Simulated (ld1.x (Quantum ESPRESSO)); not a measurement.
**Pseudopotential generation for As: ultrasoft, PBE**

Aim: build the potential from the settings below, then test how well it stands in for the atom: other configurations, scattering, ghost states and the plane-wave cutoff that it needs.

Program: ld1.x (Quantum ESPRESSO) 7.5. Reference atom: PBE, scalar-relativistic, spherical and spin-unpolarised. All values are calculated.

### Step 1. The design

The settings as typed:

* element: arsenic (As, Z = 33)
* type: ultrasoft
* frozen core: [Ar]
* valence charge: 15
* reference configuration: 3d10 4s2 4p3
* partial waves: 4s (bound): rcut 1.45, rcutus 1.90 bohr; 4s channel at -0.25 Ry: rcut 1.45, rcutus 1.90 bohr; 4p (bound): rcut 1.95, rcutus 2.35 bohr; 4p channel at 0.1 Ry: rcut 1.95, rcutus 2.35 bohr; 3d (bound): rcut 0.65, rcutus 0.75 bohr; 3d channel at -2.7 Ry: rcut 0.65, rcutus 0.75 bohr
* local potential: all-electron potential smoothed inside 0.95 bohr (lloc = -1)
* core correction: Bessel-smoothed model core, default radius (core density twice the valence density)
* augmentation charge: built from norm-conserving waves at rcut, not smoothed further

The nodes and maxima of the atom's own shells, from an earlier all-electron run, set the scale for the radii.

All-electron outer shells of the reference configuration (PBE, scalar-relativistic, ld1.x):

```json
{"shell": "3s", "level (eV)": "-190.31", "outermost node (bohr)": "0.25", "outermost maximum (bohr)": "0.52"}
{"shell": "3p", "level (eV)": "-133.68", "outermost node (bohr)": "0.22", "outermost maximum (bohr)": "0.52"}
{"shell": "3d", "level (eV)": "-40.65", "outermost node (bohr)": "–", "outermost maximum (bohr)": "0.47"}
{"shell": "4s", "level (eV)": "-14.49", "outermost node (bohr)": "0.73", "outermost maximum (bohr)": "1.61"}
{"shell": "4p", "level (eV)": "-5.19", "outermost node (bohr)": "0.78", "outermost maximum (bohr)": "2.00"}
```

### Step 2. Generation

Input file As.in:

```
 &input
   title='As', zed=33., rel=1, dft='PBE', iswitch=3,
   config='[Ar] 3d10 4s2 4p3',
   nld=3, rlderiv=2.55, eminld=-5.0, emaxld=5.0, deld=0.02
 /
 &inputp
   pseudotype=3, tm=.true., lloc=-1, rcloc=0.95,
   nlcc=.true., new_core_ps=.true.,
   file_pseudopw='As.UPF', file_wfcaegen='ae.wfc', file_wfcncgen='nc.wfc', file_beta='beta', file_chi='chi', file_wfcusgen='us.wfc'
 /
6
4S  1  0   2.00   0.00  1.45  1.90  0.0
4S  1  0   0.00  -0.25  1.45  1.90  0.0
4P  2  1   3.00   0.00  1.95  2.35  0.0
4P  2  1   0.00   0.10  1.95  2.35  0.0
3D  3  2  10.00   0.00  0.65  0.75  0.0
3D  3  2   0.00  -2.70  0.65  0.75  0.0
 &test
   configts(1)='3d10 4s2 4p3'
 /
```

Run with:

```console
ld1.x < As.in > As.out
```

Output in As.out (without the banner and most projector matrices):

```text
     Program LD1 v.7.5
     --------------------------- All-electron run ----------------------------

     As
     scalar relativistic calculation

     atomic number is 33.00
     dft =PBE   lsd =0 sic =0 latt =0  beta=0.20 tr2=1.0E-14
     Exchange-correlation= PBE
                           (   1   4   3   4   0   0   0)
     mesh =1209 r(mesh) =  99.83237 a.u. xmin = -7.00 dx = 0.01250
     1 Ry =  13.60569312 eV, c = 137.03599908

     n l     nl                  e(Ry)          e(Ha)          e(eV)
     1 0     1S 1( 2.00)      -861.3695      -430.6848    -11719.5295
     2 0     2S 1( 2.00)      -109.2749       -54.6374     -1486.7602
     2 1     2P 1( 6.00)       -95.8167       -47.9084     -1303.6530
     3 0     3S 1( 2.00)       -13.9872        -6.9936      -190.3057
     3 1     3P 1( 6.00)        -9.8251        -4.9126      -133.6776
     3 2     3D 1(10.00)        -2.9874        -1.4937       -40.6457
     4 0     4S 1( 2.00)        -1.0653        -0.5326       -14.4939
     4 1     4P 1( 3.00)        -0.3818        -0.1909        -5.1949

     final scf error:  5.2E-15 reached in  40 iterations

     Etot =   -4521.616832 Ry,   -2260.808416 Ha,  -61519.731037 eV

     Ekin =    4608.673546 Ry,    2304.336773 Ha,   62704.197967 eV
     Encl =  -10898.739009 Ry,   -5449.369505 Ha, -148284.898385 eV
     Eh   =    1935.664236 Ry,     967.832118 Ha,   26336.053587 eV
     Exc  =    -167.215605 Ry,     -83.607802 Ha,   -2275.084206 eV

     normalization and overlap integrals

     s(1S/1S) =  1.000000  <r> =   0.0455  <r2> =    0.0028  r(max) =   0.0296
     s(2S/2S) =  1.000000  <r> =   0.2028  <r2> =    0.0485  r(max) =   0.1701
     s(2P/2P) =  1.000000  <r> =   0.1772  <r2> =    0.0385  r(max) =   0.1358
     s(3S/3S) =  1.000000  <r> =   0.5983  <r2> =    0.4125  r(max) =   0.5239
     s(3P/3P) =  1.000000  <r> =   0.6172  <r2> =    0.4477  r(max) =   0.5239
     s(3D/3D) =  1.000000  <r> =   0.6783  <r2> =    0.5823  r(max) =   0.4740
     s(4S/4S) =  1.000000  <r> =   1.9394  <r2> =    4.3371  r(max) =   1.6136
     s(4P/4P) =  1.000000  <r> =   2.5548  <r2> =    7.7624  r(max) =   1.9957

     ------------------------ End of All-electron run ------------------------

     --------------------- Generating US pseudopotential ---------------------

      Generating local potential from pseudized AE potential:
      Matching radius rcloc =   0.9500

      Local pseudo, rcloc= 0.955 Estimated cut-off energy=    26.98 Ry

      Computing core charge for nlcc:

       r > 0.28 : true rho core
      Core charge pseudized with two Bessel functions
      Integrated core pseudo-charge :  15.13

      Wfc   4S  rcut= 1.460  Using Troullier-Martins method
      Wfc-us  4S rcutus= 1.922  Estimated cut-off energy=    12.72 Ry

      Wfc   4S  rcut= 1.460  Using Troullier-Martins method
      Wfc-us  4S rcutus= 1.922  Estimated cut-off energy=    14.55 Ry

      Wfc   4P  rcut= 1.971  Using Troullier-Martins method
      Wfc-us  4P rcutus= 2.348  Estimated cut-off energy=    13.95 Ry

      Wfc   4P  rcut= 1.971  Using Troullier-Martins method
      Wfc-us  4P rcutus= 2.348  Estimated cut-off energy=    15.18 Ry

      Wfc   3D  rcut= 0.656  Using Troullier-Martins method
      Wfc-us  3D rcutus= 0.743  Estimated cut-off energy=   207.34 Ry

      Wfc   3D  rcut= 0.656  Using Troullier-Martins method
      Wfc-us  3D rcutus= 0.743  Estimated cut-off energy=   208.48 Ry

     ------------------- End of pseudopotential generation -------------------

     [... the all-electron block is printed once more ...]


     Computing logarithmic derivative in   2.54661
     Computing logarithmic derivative in   2.54661
     Computing the partial wave expansion
     R is outside the sphere for l=    0 j= 0.00
     R is outside the sphere for l=    0 j= 0.00
     R is outside the sphere for l=    1 j= 0.00
     R is outside the sphere for l=    1 j= 0.00
     R is outside the sphere for l=    2 j= 0.00
     R is outside the sphere for l=    2 j= 0.00

     ---------------------- Testing the pseudopotential ----------------------

     As
     scalar relativistic calculation

     atomic number is 33.00   valence charge is 15.00
     dft =PBE   lsd =0 sic =0 latt =0  beta=0.20 tr2=1.0E-14
     mesh =1209 r(mesh) =  99.83237 xmin = -7.00 dx = 0.01250

     n l     nl             e AE (Ry)        e PS (Ry)    De AE-PS (Ry)
     3 2     3D   1(10.00)       -2.98741       -2.98744        0.00003
     1 0     4S   1( 2.00)       -1.06528       -1.06529        0.00000
     2 1     4P   1( 3.00)       -0.38182       -0.38182        0.00000

     eps = 9.1E-17  iter =  6

     Etot =   -4521.616832 Ry,   -2260.808416 Ha,  -61519.731037 eV
     Etotps =  -295.894223 Ry,    -147.947112 Ha,   -4025.846001 eV

     Ekin =     193.906545 Ry,      96.953273 Ha,    2638.232948 eV
     Encl =    -562.042001 Ry,    -281.021001 Ha,   -7646.970992 eV
     Ehrt =     196.206232 Ry,      98.103116 Ha,    2669.521786 eV
     Ecxc =    -107.653404 Ry,     -53.826702 Ha,   -1464.699183 eV
     (Ecc =     -70.775981 Ry,     -35.387990 Ha,    -962.956273 eV)
     Epseu=     -16.311595 Ry,      -8.155798 Ha,    -221.930561 eV

     ---------------------- End of pseudopotential test ----------------------
```

It took 1.4 s on 1 thread of Neoverse-V1, shared host. (Generation and the later configuration tests together.)

Partial waves on a coarse radial grid (AE all-electron, PS pseudo):

```
r (bohr)   3d AE   3d PS
   0.118  0.2650  0.0510
   0.235  0.7823  0.3241
   0.353  1.1083  0.7614
   0.470  1.2031  1.0860
   0.588  1.1546  1.1471
   0.705  1.0405  1.0408
   0.822  0.9054  0.9054
   0.940  0.7704  0.7704
   1.058  0.6468  0.6468
   1.175  0.5393  0.5393
   1.292  0.4471  0.4471
   1.410  0.3687  0.3687
   1.528  0.3032  0.3032
   1.645  0.2494  0.2494
   1.763  0.2044  0.2044
   1.880  0.1676  0.1676
   1.998  0.1370  0.1370
   2.115  0.1122  0.1122
   2.232  0.0917  0.0917
   2.350  0.0748  0.0748
   2.468  0.0610  0.0610
   2.585  0.0498  0.0498
   2.702  0.0407  0.0407
   2.820  0.0331  0.0331
   2.938  0.0270  0.0270
   3.055  0.0220  0.0220
```

### Step 3. Testing the new file in other configurations

Input file As.test.in:

```
 &input
   title='As', zed=33., rel=1, dft='PBE', iswitch=2,
   config='[Ar] 3d10 4s2 4p3'
 /
 &test
   file_pseudo='As.UPF', nconf=8,
   configts(1)='3d10 4s2 4p3',
   configts(2)='3d10 4s2 4p2',
   configts(3)='3d10 4s2 4p1',
   configts(4)='3d10 4s2 4p0',
   configts(5)='3d9 4s2 4p3',
   configts(6)='3d10 4s1 4p3',
   configts(7)='3d10 4s2 4p2.5',
   configts(8)='3d9 4s2 4p4'
 /
```

Run with:

```console
ld1.x < As.test.in > As.test.out
```

As.test.out, the pseudopotential blocks:

```text
     ---------------------- Testing the pseudopotential ----------------------

     As
     scalar relativistic calculation

     atomic number is 33.00   valence charge is 15.00
     dft =PBE   lsd =0 sic =0 latt =0  beta=0.20 tr2=1.0E-14
     mesh =1209 r(mesh) =  99.83237 xmin = -7.00 dx = 0.01250

     n l     nl             e AE (Ry)        e PS (Ry)    De AE-PS (Ry)
     3 2     3D   1(10.00)       -2.98741       -2.98744        0.00003
     1 0     4S   1( 2.00)       -1.06528       -1.06529        0.00000
     2 1     4P   1( 3.00)       -0.38182       -0.38182        0.00000

     eps = 9.4E-17  iter =  6

     Etot =   -4521.616832 Ry,   -2260.808416 Ha,  -61519.731037 eV
     Etotps =  -295.894223 Ry,    -147.947112 Ha,   -4025.846001 eV

     Ekin =     193.906545 Ry,      96.953273 Ha,    2638.232948 eV
     Encl =    -562.042001 Ry,    -281.021001 Ha,   -7646.970992 eV
     Ehrt =     196.206232 Ry,      98.103116 Ha,    2669.521786 eV
     Ecxc =    -107.653404 Ry,     -53.826702 Ha,   -1464.699183 eV
     (Ecc =     -70.775981 Ry,     -35.387990 Ha,    -962.956273 eV)
     Epseu=     -16.311595 Ry,      -8.155798 Ha,    -221.930561 eV

     ---------------------- End of pseudopotential test ----------------------

     ---------------------- Testing the pseudopotential ----------------------

     As
     [...]
     n l     nl             e AE (Ry)        e PS (Ry)    De AE-PS (Ry)
     3 2     3D   1(10.00)       -3.70427       -3.70009       -0.00418
     1 0     4S   1( 2.00)       -1.71657       -1.71659        0.00002
     2 1     4P   1( 2.00)       -0.98044       -0.98048        0.00005

     eps = 4.9E-15  iter =  9

     Etot =   -4520.944389 Ry,   -2260.472195 Ha,  -61510.581986 eV
     Etotps =  -295.221668 Ry,    -147.610834 Ha,   -4016.695423 eV
     dEtot_ae =       0.672443 Ry
     dEtot_ps =       0.672555 Ry,   Delta E=      -0.000112 Ry

     [...]
     ---------------------- End of pseudopotential test ----------------------

     ---------------------- Testing the pseudopotential ----------------------

     As
     [...]
     n l     nl             e AE (Ry)        e PS (Ry)    De AE-PS (Ry)
     3 2     3D   1(10.00)       -4.55237       -4.54020       -0.01218  !
     1 0     4S   1( 2.00)       -2.45831       -2.45848        0.00018
     2 1     4P   1( 1.00)       -1.66610       -1.66632        0.00022

     eps = 5.4E-17  iter = 12

     Etot =   -4519.627442 Ry,   -2259.813721 Ha,  -61492.664003 eV
     Etotps =  -293.904416 Ry,    -146.952208 Ha,   -3998.773294 eV
     dEtot_ae =       1.989390 Ry
     dEtot_ps =       1.989807 Ry,   Delta E=      -0.000417 Ry

     [...]
     ---------------------- End of pseudopotential test ----------------------

     ---------------------- Testing the pseudopotential ----------------------

     As
     [...]
     n l     nl             e AE (Ry)        e PS (Ry)    De AE-PS (Ry)
     3 2     3D   1(10.00)       -5.50623       -5.48259       -0.02363  !
     1 0     4S   1( 2.00)       -3.26556       -3.26628        0.00072
     2 1     4P   1( 0.00)       -2.41608       -2.41685        0.00077

     eps = 9.9E-15  iter = 10

     Etot =   -4517.591313 Ry,   -2258.795657 Ha,  -61464.961066 eV
     Etotps =  -291.867563 Ry,    -145.933781 Ha,   -3971.060492 eV
     dEtot_ae =       4.025519 Ry
     dEtot_ps =       4.026661 Ry,   Delta E=      -0.001142 Ry

     [...]
     ---------------------- End of pseudopotential test ----------------------
```

4 tests gave no usable energy difference (3d9 4s2 4p3; 3d10 4s1 4p3; 3d10 4s2 4p2.5; 3d9 4s2 4p4); the test run stopped with "negative rho".

The tests as a table, with energies relative to 3d10 4s2 4p3.

```tsv
valence configuration	charge	ΔE all-electron (eV)	error AE − PS (meV)
3d10 4s2 4p2	+1	9.149	-1.5
3d10 4s2 4p1	+2	27.067	-5.7
3d10 4s2 4p0	+3	54.770	-16
```

### Step 4. Does it scatter like the atom?

Taken from the files of the generation run. The phase is arctan(r·u′/u) with u = r·R, unwrapped, with energies in Ry. A pole is an energy at which the radial function vanishes at the test radius. The pseudo phase is shifted by a multiple of π to meet the all-electron one at the reference energy. Levels narrower than the energy grid can be missing from the poles. The last column is the largest difference on the grid between −1 and +1 Ry.

| channel | radius (bohr) | reference (Ry) | poles AE | poles PS | window around the reference with phases within 0.05 rad (Ry) | largest difference near zero (rad) |
| --- | --- | --- | --- | --- | --- | --- |
| s | 2.55 | -1.07 | -0.25 | -0.25 | the whole range | 0.000 |
| p | 2.55 | -0.38 | 0.95 | 0.95, 4.23 | below 2.8 | 0.000 |
| d | 2.55 | -2.99 | -2.98, 3.04 | -2.98, 3.02 | the whole range | 0.010 |

Phases (rad) along the scan:

```
E (Ry)    d AE    d PS    s AE    s PS
 -5.00   1.396   1.396   1.370   1.370
 -4.48   1.385   1.385   1.353   1.353
 -3.96   1.373   1.373   1.332   1.332
 -3.44   1.354   1.354   1.302   1.302
 -2.92  -1.736  -1.736   1.255   1.255
 -2.40  -1.808  -1.808   1.170   1.170
 -1.88  -1.839  -1.839   0.952   0.952
 -1.36  -1.880  -1.880  -0.147  -0.147
 -0.84  -1.941  -1.941  -1.314  -1.314
 -0.32  -2.047  -2.047  -1.552  -1.552
  0.20  -2.277  -2.279  -1.657  -1.657
  0.72  -2.950  -2.958  -1.733  -1.733
  1.24  -4.005  -4.013  -1.811  -1.810
  1.76  -4.424  -4.428  -1.917  -1.916
  2.28  -4.589  -4.592  -2.110  -2.107
  2.80  -4.681  -4.683  -2.592  -2.578
  3.32  -4.745  -4.748  -3.607  -3.584
  3.84  -4.802  -4.806  -4.197  -4.186
  4.36  -4.862  -4.868  -4.417  -4.412
  4.88  -4.942  -4.952  -4.525  -4.521
```

### Step 5. Plane-wave convergence, by spherical Bessel functions

This step uses the generator's waves and projectors in a separate script. Basis: spherical Bessel functions vanishing at 20 bohr, q² up to the cutoff; potential fixed at the reference.

All-electron valence levels (Ry): 4s -1.0653, 4p -0.3818, 3d -2.9874. The lowest levels of each channel (Ry) by cutoff; the last column sums, over occupied levels, occupation times the distance from the level at 400 Ry. A positive value at high cutoff is not a bound level.

```
cutoff (Ry)      s #1     s #2     p #1     d #1    f #1  Σ f·Δε (mRy)
          8   -1.0652  -0.0347  -0.3764   0.0585  0.1127       30474.2
         15   -1.0653  -0.0347  -0.3818   0.0563  0.1127       30436.1
         25   -5.9182  -1.0653  -0.3818   0.0495  0.1127       30367.3
         40  -16.1255  -1.0653  -0.3818  -0.0420  0.1127       29452.2
         55  -18.7632  -1.0653  -0.3818  -0.3375  0.1127       26497.2
         90  -19.8011  -1.0653  -0.3818  -1.6923  0.1127       12949.0
        120  -19.8626  -1.0653  -0.3818  -2.5997  0.1127        3875.6
        180  -19.8716  -1.0653  -0.3818  -2.9811  0.1127          61.4
        260  -19.8717  -1.0653  -0.3818  -2.9856  0.1127          16.3
        300  -19.8717  -1.0653  -0.3818  -2.9868  0.1127           4.0
        400  -19.8717  -1.0653  -0.3818  -2.9872  0.1127           0.0
```

The sum stays within 10 mRy from 300 Ry and within 1 mRy only somewhere over 300 Ry. The sum leaves out empty levels, which can need more. Ghost test: ghost state, bound below the all-electron valence or empty levels of the same l: s at -270.4 eV.

### Step 6. Summary of results

```
                                                quantity                                         value
               cutoffs for 10 and 1 mRy, occupied levels                        300 Ry and over 300 Ry
                                            bound ghosts                               s at -270.37 eV
                            largest test error (AE − PS)  -16 meV, for 3d10 4s2 4p0 (4 tests unsolved)
largest phase difference near zero energy, channels read                                     0.010 rad
         lowest eigenvalue of the overlap (Bessel basis)                                     0.134 (s)
```

What this shows: It has a bound ghost (s), a state that the atom doesn't have, and that rules the file out. The worst unpolarised test, 3d10 4s2 4p0, is off by 16 meV on 54.8 eV; by total energies transferability rates as good where solved. Atomic tests can pass in spite of a ghost, since they solve only for the levels asked. The test run broke off, so later configurations gave nothing; the verdict rests on few tests. The potential is very hard: the looser tolerance needs 300 Ry. The tighter tolerance needs over 300 Ry, and converged work needs a cutoff nearer that. The slowest occupied level is 3d: taken alone it needs 300 Ry to come within 1 mRy, against 12 Ry for 4p. Near zero energy the phases of the channels with partial waves agree within 0.010 rad. All of this concerns the isolated atom, not yet a solid.
